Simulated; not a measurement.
# H2InO: search for lower mean-field states in Python

Wanted for H2InO: a search for lower mean-field states. SMILES: [O][InH2].

All numbers are computed with an electronic-structure code, driven from Python. Level of theory: Hartree-Fock/def2-SVP.

## (1) The structure

Bond lengths: O1–In2 1.990 Å, In2–H3 1.531 Å, In2–H4 1.672 Å. Angles: O1–In2–H3 117.5°, O1–In2–H4 110.6°, H3–In2–H4 130.3°.

h2ino.xyz, read by the script:

```xyz
4

O    -1.75530   -0.39720   -0.18660
In    0.16890    0.01050    0.11710
H     1.04000   -1.09740    0.71440
H     0.60190    1.42380   -0.66520
```

## (2) Script

Input file run_states.py:

```python
'''Does a wider search find a lower mean-field state of H2InO?'''

import dft as az
import numpy as np


def main() -> None:
    geometry = az.Crystal.molecule_from_extxyz('h2ino.xyz')
    symbols = [site.symbol for site in geometry.cartesian_sites]

    start = np.array([site.position_ang for site in geometry.cartesian_sites])
    for factor in [1.0, 1.25, 1.6]:
        xyz = (start - start.mean(axis=0)) * factor
        scaled = az.Crystal.molecule()
        for symbol, place in zip(symbols, xyz):
            scaled = scaled.atom(symbol, place.tolist())
        job = (
            scaled.calculation()
            .basis(gaussian='def2-SVP')
            .functional('hf')
            .spin('collinear', total=1)  # two spin channels
        )
        for search in ('off', 'standard'):
            try:
                r = job.scf(lower_state_search=search).run(threads=1).report
            except az.DftError as error:
                print(f'x{factor} search {search}: {type(error).__name__}')
                continue
            state = r['mean_field']['state']
            print(f'all distances x{factor}, search {search:8s} E = {r["free_energy_ev"]:.5f} eV  <S^2> = {abs(state["spin_squared"]):.3f}  other states met: {len(r["mean_field"]["others"])}')


if __name__ == '__main__':
    main()
```

## (3) The run

Launch:

```bash
python run_states.py
```

The log of the run:

```text
all distances x1.0, search off      E = -7213.37588 eV  <S^2> = 0.760  other states met: 0
all distances x1.0, search standard E = -7213.37588 eV  <S^2> = 0.760  other states met: 4
all distances x1.25, search off      E = -7211.96742 eV  <S^2> = 1.155  other states met: 0
all distances x1.25, search standard E = -7211.96742 eV  <S^2> = 1.155  other states met: 5
all distances x1.6, search off      E = -7208.91964 eV  <S^2> = 2.776  other states met: 0
all distances x1.6, search standard E = -7210.04270 eV  <S^2> = 2.035  other states met: 6
```

Wall time 13 s (1 thread of Arm Neoverse V1, shared host); peak memory 0.16 GiB.

## (4) The runs side by side

The 6 runs, in the order started:

```csv
run,search,energy from run 1 (eV),<S²>,SCF cycles,CPU time (s)
1,off,0.0000,0.76,16,0.45
2,standard,0.0000,0.76,298,1.8
3,off,1.4085,1.16,29,0.54
4,standard,1.4085,1.16,524,3.5
5,off,4.4562,2.78,42,0.73
6,standard,3.3332,2.04,729,5.2
```

## (5) What came out

| quantity | value |
| --- | --- |
| lower state found by the search | 1.123 eV lower at distances × 1.6 |
| runs compared | 6 |

**Reading.** Where bonds are stretched, a single start can end above the lowest mean-field state, which breaks spin symmetry. The dearest, run 6, took some 12 times as long as run 1. The count of other states can hold repeated and symmetry-equivalent ends of the search; scaling all distances is a test, and for more than two atoms no physical path. The geometry comes from a force field and isn't relaxed at this level. def2 sets replace the cores of elements past krypton by effective core potentials. The run takes the species as open-shell (spin multiplicity 2), which needn't be its ground state.
